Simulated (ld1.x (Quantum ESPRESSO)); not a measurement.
# Magnesium: generating and testing an ultrasoft potential

Aim: build the potential from the settings below, then test how well it stands in for the atom: other configurations, scattering, ghost states and the plane-wave cutoff that it needs.

The numbers are computed with ld1.x (Quantum ESPRESSO) 7.5 (PBEsol, scalar-relativistic, spin-unpolarised reference atom).

## 1. Starting point

Typed settings, in words:

| Property | Result |
| --- | --- |
| element | magnesium (Mg, Z = 12) |
| type | ultrasoft |
| frozen core | [He] 2s2 |
| valence charge | 8 |
| reference configuration | 2p6 3s2 3p0 |
| partial waves | 3s (bound): rcut 2.05, rcutus 2.20 bohr; 3s channel at 0.1 Ry: rcut 2.05, rcutus 2.20 bohr; 2p (bound): rcut 1.05, rcutus 1.40 bohr; 3p (bound, empty): rcut 1.05, rcutus 1.40 bohr; 3d channel at 0.4 Ry: rc 2.05 bohr |
| local potential | the d channel |
| core correction | not asked for |
| augmentation charge | built from norm-conserving waves at rcut, not smoothed further |

The outer shells as boxes (Hund's rule for the drawing; the calculation is spin-unpolarised):

```
[He] core
2s [↑↓]
2p [↑↓][↑↓][↑↓]
3s [↑↓]
3p [  ][  ][  ]
```

The nodes and maxima of the atom's own shells, from an earlier all-electron run, set the scale for the radii.

All-electron outer shells of the reference configuration (PBEsol, scalar-relativistic, ld1.x):

```
shell  level (eV)  outermost node (bohr)  outermost maximum (bohr)
   1s    -1256.64                      –                      0.09
   2s      -79.59                   0.18                      0.55
   2p      -46.55                      –                      0.48
   3s       -4.68                   0.90                      2.56
   3p       -1.30                   0.96                      3.50
```

## 2. Generating the potential

Input file Mg.in:

```
 &input
   title='Mg', zed=12., rel=1, dft='PBESOL', iswitch=3,
   config='[Ne] 3s2 3p0 3d-2',
   nld=3, rlderiv=2.40, eminld=-5.0, emaxld=5.0, deld=0.02
 /
 &inputp
   pseudotype=3, tm=.true., lloc=2,
   nlcc=.false.,
   file_pseudopw='Mg.UPF', file_wfcaegen='ae.wfc', file_wfcncgen='nc.wfc', file_beta='beta', file_chi='chi', file_wfcusgen='us.wfc'
 /
5
3S  1  0   2.00   0.00  2.05  2.20  0.0
3S  1  0   0.00   0.10  2.05  2.20  0.0
2P  2  1   6.00   0.00  1.05  1.40  0.0
3P  3  1   0.00   0.00  1.05  1.40  0.0
3D  3  2  -2.00   0.40  2.05  2.05  0.0
 &test
   configts(1)='2p6 3s2 3p0'
 /
```

The run is started by

```sh
ld1.x < Mg.in > Mg.out
```

Output in Mg.out (without the banner and most projector matrices):

```text
     Program LD1 v.7.5
     --------------------------- All-electron run ----------------------------

     Mg
     scalar relativistic calculation

     atomic number is 12.00
     dft =PBESOL   lsd =0 sic =0 latt =0  beta=0.20 tr2=1.0E-14
     Exchange-correlation= PBESOL
                           (   1   4  10   8   0   0   0)
     mesh =1129 r(mesh) = 100.99726 a.u. xmin = -7.00 dx = 0.01250
     1 Ry =  13.60569312 eV, c = 137.03599908

     n l     nl                  e(Ry)          e(Ha)          e(eV)
     1 0     1S 1( 2.00)       -92.3614       -46.1807     -1256.6411
     2 0     2S 1( 2.00)        -5.8500        -2.9250       -79.5934
     2 1     2P 1( 6.00)        -3.4214        -1.7107       -46.5510
     3 0     3S 1( 2.00)        -0.3439        -0.1720        -4.6792
     3 1     3P 1( 0.00)        -0.0959        -0.0480        -1.3054

     final scf error:  9.5E-15 reached in  28 iterations

     Etot =    -399.681241 Ry,    -199.840621 Ha,   -5437.940313 eV

     Ekin =     400.031463 Ry,     200.015731 Ha,    5442.705318 eV
     Encl =    -959.622327 Ry,    -479.811163 Ha,  -13056.326892 eV
     Eh   =     191.669192 Ry,      95.834596 Ha,    2607.792209 eV
     Exc  =     -31.759569 Ry,     -15.879784 Ha,    -432.110949 eV

     normalization and overlap integrals

     s(1S/1S) =  1.000000  <r> =   0.1308  <r2> =    0.0231  r(max) =   0.0854
     s(2S/2S) =  1.000000  <r> =   0.6984  <r2> =    0.5875  r(max) =   0.5502
     s(2P/2P) =  1.000000  <r> =   0.6898  <r2> =    0.6120  r(max) =   0.4796
     s(3S/3S) =  1.000000  <r> =   3.1533  <r2> =   11.6604  r(max) =   2.5602
     s(3P/3P) =  1.000000  <r> =   4.5592  <r2> =   25.1389  r(max) =   3.4994

     ------------------------ End of All-electron run ------------------------

     --------------------- Generating US pseudopotential ---------------------

      Generating local pot.: lloc=2, matching radius rcloc =   2.0500

      Wfc   3S  rcut= 2.044  Using Troullier-Martins method
      Wfc-us  3S rcutus= 2.204  Estimated cut-off energy=     8.78 Ry

      Wfc   3S  rcut= 2.044  Using Troullier-Martins method
      Wfc-us  3S rcutus= 2.204  Estimated cut-off energy=     9.42 Ry

      Wfc   2P  rcut= 1.041  Using Troullier-Martins method
      Wfc-us  2P rcutus= 1.405  Estimated cut-off energy=    42.35 Ry

      Wfc   3P  rcut= 1.041  Using Troullier-Martins method
      Wfc-us  3P rcutus= 1.405  Estimated cut-off energy=    82.14 Ry

     ------------------- End of pseudopotential generation -------------------

     [... the all-electron block is printed once more ...]


     Computing logarithmic derivative in   2.39017
     Computing logarithmic derivative in   2.39017
     Computing the partial wave expansion
     R is outside the sphere for l=    0 j= 0.00
     R is outside the sphere for l=    0 j= 0.00
     R is outside the sphere for l=    1 j= 0.00
     R is outside the sphere for l=    1 j= 0.00
       no projector for channel:   2

     ---------------------- Testing the pseudopotential ----------------------

     Mg
     scalar relativistic calculation

     atomic number is 12.00   valence charge is  8.00
     dft =PBESOL   lsd =0 sic =0 latt =0  beta=0.20 tr2=1.0E-14
     mesh =1129 r(mesh) = 100.99726 xmin = -7.00 dx = 0.01250

     n l     nl             e AE (Ry)        e PS (Ry)    De AE-PS (Ry)
     2 1     2P   1( 6.00)       -3.42144       -3.42144       -0.00000
     1 0     3S   1( 2.00)       -0.34392       -0.34392        0.00000
     3 1     3P   1( 0.00)       -0.09594       -0.07048       -0.02547  !

     eps = 2.7E-15  iter = 31

     Etot =    -399.681241 Ry,    -199.840621 Ha,   -5437.940313 eV
     Etotps =   -74.662037 Ry,     -37.331018 Ha,   -1015.828759 eV

     Ekin =      16.069681 Ry,       8.034840 Ha,     218.639147 eV
     Encl =    -139.161894 Ry,     -69.580947 Ha,   -1893.394027 eV
     Ehrt =      56.929788 Ry,      28.464894 Ha,     774.569220 eV
     Ecxc =     -11.484209 Ry,      -5.742104 Ha,    -156.250621 eV
     Epseu=       2.984598 Ry,       1.492299 Ha,      40.607521 eV

     ---------------------- End of pseudopotential test ----------------------
```

Wall time 1.6 s (1 thread of Neoverse-V2, shared host). This counts the later configuration tests of the new file too.

Partial waves on a coarse radial grid (AE all-electron, PS pseudo):

| r (bohr) | 3p AE | 3p PS |
| --- | --- | --- |
| 0.110 | -0.0538 | -0.0335 |
| 0.220 | -0.1201 | -0.1211 |
| 0.330 | -0.1552 | -0.2294 |
| 0.440 | -0.1596 | -0.3180 |
| 0.550 | -0.1423 | -0.3555 |
| 0.660 | -0.1114 | -0.3305 |
| 0.770 | -0.0729 | -0.2536 |
| 0.880 | -0.0306 | -0.1503 |
| 0.990 | 0.0129 | -0.0483 |
| 1.100 | 0.0561 | 0.0344 |
| 1.210 | 0.0979 | 0.0939 |
| 1.320 | 0.1379 | 0.1378 |
| 1.430 | 0.1756 | 0.1756 |
| 1.540 | 0.2110 | 0.2110 |
| 1.650 | 0.2440 | 0.2440 |
| 1.760 | 0.2747 | 0.2747 |
| 1.870 | 0.3032 | 0.3032 |
| 1.980 | 0.3294 | 0.3294 |
| 2.090 | 0.3533 | 0.3533 |
| 2.200 | 0.3750 | 0.3750 |
| 2.310 | 0.3943 | 0.3943 |
| 2.420 | 0.4115 | 0.4115 |
| 2.530 | 0.4266 | 0.4266 |
| 2.640 | 0.4396 | 0.4396 |
| 2.750 | 0.4507 | 0.4507 |
| 2.860 | 0.4599 | 0.4599 |

## 3. Configuration tests

Input file Mg.test.in:

```
 &input
   title='Mg', zed=12., rel=1, dft='PBESOL', iswitch=2,
   config='[Ne] 3s2 3p0 3d-2'
 /
 &test
   file_pseudo='Mg.UPF', nconf=8,
   configts(1)='2p6 3s2 3p0',
   configts(2)='2p6 3s1 3p0',
   configts(3)='2p6 3s0 3p0',
   configts(4)='2p6 3s1.5 3p0',
   configts(5)='2p6 3s0 3p1',
   configts(6)='2p6 3s0 3p2',
   configts(7)='2p6 3s1 3p1',
   configts(8)='2p5 3s2 3p0'
 /
```

The run is started by

```sh
ld1.x < Mg.test.in > Mg.test.out
```

Mg.test.out, the pseudopotential blocks, each with the warnings that came before it:

```text
     ---------------------- Testing the pseudopotential ----------------------

     Mg
     scalar relativistic calculation

     atomic number is 12.00   valence charge is  8.00
     dft =PBESOL   lsd =0 sic =0 latt =0  beta=0.20 tr2=1.0E-14
     mesh =1129 r(mesh) = 100.99726 xmin = -7.00 dx = 0.01250

     n l     nl             e AE (Ry)        e PS (Ry)    De AE-PS (Ry)
     2 1     2P   1( 6.00)       -3.42144       -3.42144       -0.00000
     1 0     3S   1( 2.00)       -0.34392       -0.34392        0.00000
     3 1     3P   1( 0.00)       -0.09594       -0.07048       -0.02547  !

     eps = 5.1E-15  iter = 67

     Etot =    -399.681241 Ry,    -199.840621 Ha,   -5437.940313 eV
     Etotps =   -74.662037 Ry,     -37.331018 Ha,   -1015.828759 eV

     Ekin =      16.069681 Ry,       8.034840 Ha,     218.639147 eV
     Encl =    -139.161894 Ry,     -69.580947 Ha,   -1893.394027 eV
     Ehrt =      56.929788 Ry,      28.464894 Ha,     774.569220 eV
     Ecxc =     -11.484209 Ry,      -5.742104 Ha,    -156.250621 eV
     Epseu=       2.984598 Ry,       1.492299 Ha,      40.607521 eV

     ---------------------- End of pseudopotential test ----------------------

     Warning: n=2, l=1 expected 0 nodes, found 1
     ---------------------- Testing the pseudopotential ----------------------

     Mg
     [...]
     n l     nl             e AE (Ry)        e PS (Ry)    De AE-PS (Ry)
     2 1     2P   1( 6.00)       -4.08671       -4.08043       -0.00629  !
     1 0     3S   1( 1.00)       -0.83126       -0.83079       -0.00047
     3 1     3P   1( 0.00)       -0.51525       -0.46085       -0.05440  !

     eps = 9.9E-15  iter = 24

     Etot =    -399.099104 Ry,    -199.549552 Ha,   -5430.019939 eV
     Etotps =   -74.080010 Ry,     -37.040005 Ha,   -1007.909886 eV
     dEtot_ae =       0.582137 Ry
     dEtot_ps =       0.582026 Ry,   Delta E=       0.000110 Ry

     [...]
     ---------------------- End of pseudopotential test ----------------------

     ---------------------- Testing the pseudopotential ----------------------

     Mg
     [...]
     n l     nl             e AE (Ry)        e PS (Ry)    De AE-PS (Ry)
     2 1     2P   1( 6.00)       -4.89325       -4.87434       -0.01891  !
     1 0     3S   1( 0.00)       -1.32584       -1.31797       -0.00787  !
     3 1     3P   1( 0.00)       -0.93494       -0.83740       -0.09754  !

     eps = 3.0E-16  iter =  7

     Etot =    -398.010118 Ry,    -199.005059 Ha,   -5415.203532 eV
     Etotps =   -72.994050 Ry,     -36.497025 Ha,    -993.134642 eV
     dEtot_ae =       1.671123 Ry
     dEtot_ps =       1.667987 Ry,   Delta E=       0.003136 Ry

     [...]
     ---------------------- End of pseudopotential test ----------------------

     ---------------------- Testing the pseudopotential ----------------------

     Mg
     [...]
     n l     nl             e AE (Ry)        e PS (Ry)    De AE-PS (Ry)
     2 1     2P   1( 6.00)       -3.73412       -3.73161       -0.00251
     1 0     3S   1( 1.50)       -0.57941       -0.57933       -0.00007
     3 1     3P   1( 0.00)       -0.29523       -0.25544       -0.03979  !

     eps = 7.8E-15  iter = 25

     Etot =    -399.451277 Ry,    -199.725638 Ha,   -5434.811491 eV
     Etotps =   -74.432079 Ry,     -37.216040 Ha,   -1012.700028 eV
     dEtot_ae =       0.229964 Ry
     dEtot_ps =       0.229957 Ry,   Delta E=       0.000007 Ry

     [...]
     ---------------------- End of pseudopotential test ----------------------

     ---------------------- Testing the pseudopotential ----------------------

     Mg
     [...]
     n l     nl             e AE (Ry)        e PS (Ry)    De AE-PS (Ry)
     2 1     2P   1( 6.00)       -4.22024       -3.75619       -0.46405  !
     1 0     3S   1( 0.00)       -0.88680       -0.83589       -0.05091  !
     3 1     3P   1( 1.00)       -0.56924       -0.53174       -0.03749  !

     eps = 7.0E-15  iter = 39

     Etot =    -398.782360 Ry,    -199.391180 Ha,   -5425.710413 eV
     Etotps =   -73.823836 Ry,     -36.911918 Ha,   -1004.424456 eV
     dEtot_ae =       0.898881 Ry
     dEtot_ps =       0.838201 Ry,   Delta E=       0.060680 Ry

     [...]
     ---------------------- End of pseudopotential test ----------------------

     ---------------------- Testing the pseudopotential ----------------------

     Mg
     [...]
     n l     nl             e AE (Ry)        e PS (Ry)    De AE-PS (Ry)
     2 1     2P   1( 6.00)       -3.70995       -3.30532       -0.40462  !
     1 0     3S   1( 0.00)       -0.46815       -0.44564       -0.02251  !
     3 1     3P   1( 2.00)       -0.19383       -0.17746       -0.01637  !

     eps = 2.3E-16  iter = 59

     Etot =    -399.157493 Ry,    -199.578747 Ha,   -5430.814358 eV
     Etotps =   -74.171553 Ry,     -37.085777 Ha,   -1009.155394 eV
     dEtot_ae =       0.523748 Ry
     dEtot_ps =       0.490483 Ry,   Delta E=       0.033265 Ry

     [...]
     ---------------------- End of pseudopotential test ----------------------

     ---------------------- Testing the pseudopotential ----------------------

     Mg
     [...]
     n l     nl             e AE (Ry)        e PS (Ry)    De AE-PS (Ry)
     2 1     2P   1( 6.00)       -3.57327       -3.21759       -0.35568  !
     1 0     3S   1( 1.00)       -0.41340       -0.38387       -0.02953  !
     3 1     3P   1( 1.00)       -0.15111       -0.13896       -0.01215  !

     eps = 6.2E-16  iter = 51

     Etot =    -399.425888 Ry,    -199.712944 Ha,   -5434.466055 eV
     Etotps =   -74.428724 Ry,     -37.214362 Ha,   -1012.654380 eV
     dEtot_ae =       0.255353 Ry
     dEtot_ps =       0.233313 Ry,   Delta E=       0.022041 Ry

     [...]
     ---------------------- End of pseudopotential test ----------------------

     Warning: convergence not achieved
     Warning: n=3, l=1 expected 1 nodes, found 2
     ---------------------- Testing the pseudopotential ----------------------

     Mg
     [...]
     n l     nl             e AE (Ry)        e PS (Ry)    De AE-PS (Ry)
     2 1     2P   1( 5.00)       -5.22638       -5.43592        0.20954  !
     1 0     3S   1( 2.00)       -1.04136       -1.03241       -0.00895  !
     3 1     3P   1( 0.00)       -0.65865       -0.65865        0.00000

     eps = 3.5E-13  iter =201

     Etot =    -395.384873 Ry,    -197.692436 Ha,   -5379.485244 eV
     Etotps =   -70.249046 Ry,     -35.124523 Ha,    -955.786965 eV
     dEtot_ae =       4.296368 Ry
     dEtot_ps =       4.412990 Ry,   Delta E=      -0.116622 Ry

     [...]
     ---------------------- End of pseudopotential test ----------------------
```

Energies count from the reference configuration 2p6 3s2 3p0; the error is all-electron less pseudo. A star marks tests that logged a warning.

```csv
valence configuration,charge,ΔE all-electron (eV),error AE − PS (meV)
2p6 3s1 3p0 *,+1,7.920,+1.5
2p6 3s0 3p0,+2,22.737,+43
2p6 3s1.5 3p0,+0.5,3.129,+0.1
2p6 3s0 3p1,+1,12.230,+826
2p6 3s0 3p2,0,7.126,+453
2p6 3s1 3p1,0,3.474,+300
2p5 3s2 3p0 *,+1,58.455,-1587
```

## 4. Does it scatter like the atom?

Taken from the files of the generation run. The phase is arctan(r·u′/u) with u = r·R, unwrapped, with energies in Ry. A pole is an energy at which the radial function vanishes at the test radius. The pseudo phase is shifted by a multiple of π to meet the all-electron one at the reference energy. Levels narrower than the energy grid can be missing from the poles. The last column is the largest difference on the grid between −1 and +1 Ry.

```tsv
channel	radius (bohr)	reference (Ry)	poles AE	poles PS	window around the reference with phases within 0.05 rad (Ry)	largest difference near zero (rad)
s	2.39	-0.34	2.14	2.18	below 4.5	0.001
p	2.39	-0.10	-3.40, 2.90	-3.40, 1.42	not even at the reference energy	0.675
d	2.39	0.40	3.26	3.31	the whole range	0.001
```

Phases (rad) along the scan:

```csv
E (Ry),p AE,p PS,d AE,d PS
-5.00,1.372,1.373,1.391,1.391
-4.48,1.357,1.359,1.381,1.381
-3.96,1.334,1.336,1.371,1.371
-3.44,-0.262,-0.251,1.358,1.358
-2.92,-1.809,-1.804,1.342,1.342
-2.40,-1.847,-1.839,1.323,1.323
-1.88,-1.889,-1.876,1.298,1.298
-1.36,-1.949,-1.925,1.264,1.264
-0.84,-2.049,-1.998,1.215,1.215
-0.32,-2.246,-2.122,1.138,1.138
0.20,-2.753,-2.379,0.995,0.995
0.72,-3.750,-3.075,0.655,0.656
1.24,-4.304,-4.284,-0.244,-0.241
1.76,-4.519,-6.310,-1.054,-1.049
2.28,-4.629,-7.363,-1.352,-1.348
2.80,-4.701,-7.582,-1.492,-1.486
3.32,-4.756,-7.685,-1.579,-1.572
3.84,-4.807,-7.748,-1.651,-1.639
4.36,-4.862,-7.792,-1.724,-1.705
4.88,-4.932,-7.826,-1.821,-1.784
```

## 5. Plane-wave convergence, by spherical Bessel functions

This step uses the generator's waves and projectors in a separate script. Basis: spherical Bessel functions vanishing at 20 bohr, q² up to the cutoff; potential fixed at the reference.

Even at 400 Ry an occupied level stays 488 mRy from its reference, so no cutoffs are read; the levels have long settled, so the basis size isn't the cause: the level found isn't the valence state, or the test fails for this file. The ghost test is not conclusive.

## 6. What came out

| quantity | value |
| --- | --- |
| cutoffs | not determined |
| bound ghosts | not determined |
| largest test error (AE − PS) | -1587 meV, for 2p5 3s2 3p0 (one of 2 tests with a warning) |
| largest phase difference near zero energy, channels read | 0.675 rad |
| lowest eigenvalue of the overlap (Bessel basis) | 0.198 (p) |

What this shows: The worst unpolarised test, 2p5 3s2 3p0, is off by 1587 meV on 58.5 eV; by total energies transferability rates as poor. That test lies far up in energy; among those under 40 eV, nearer to bonding, the largest error is 826 meV. Even at 400 Ry an occupied level stays 488 mRy from its reference, so no cutoffs are read; the levels have long settled, so the basis size isn't the cause: the level found isn't the valence state, or the test fails for this file. Ghosts could not be judged. Near zero energy the largest phase difference among the channels read is 0.67 rad, in the p channel. In the p channel the atom's pole at 2.90 Ry sits lower, at 1.42 Ry, in the pseudo curve. All of this concerns the isolated atom, not yet a solid.
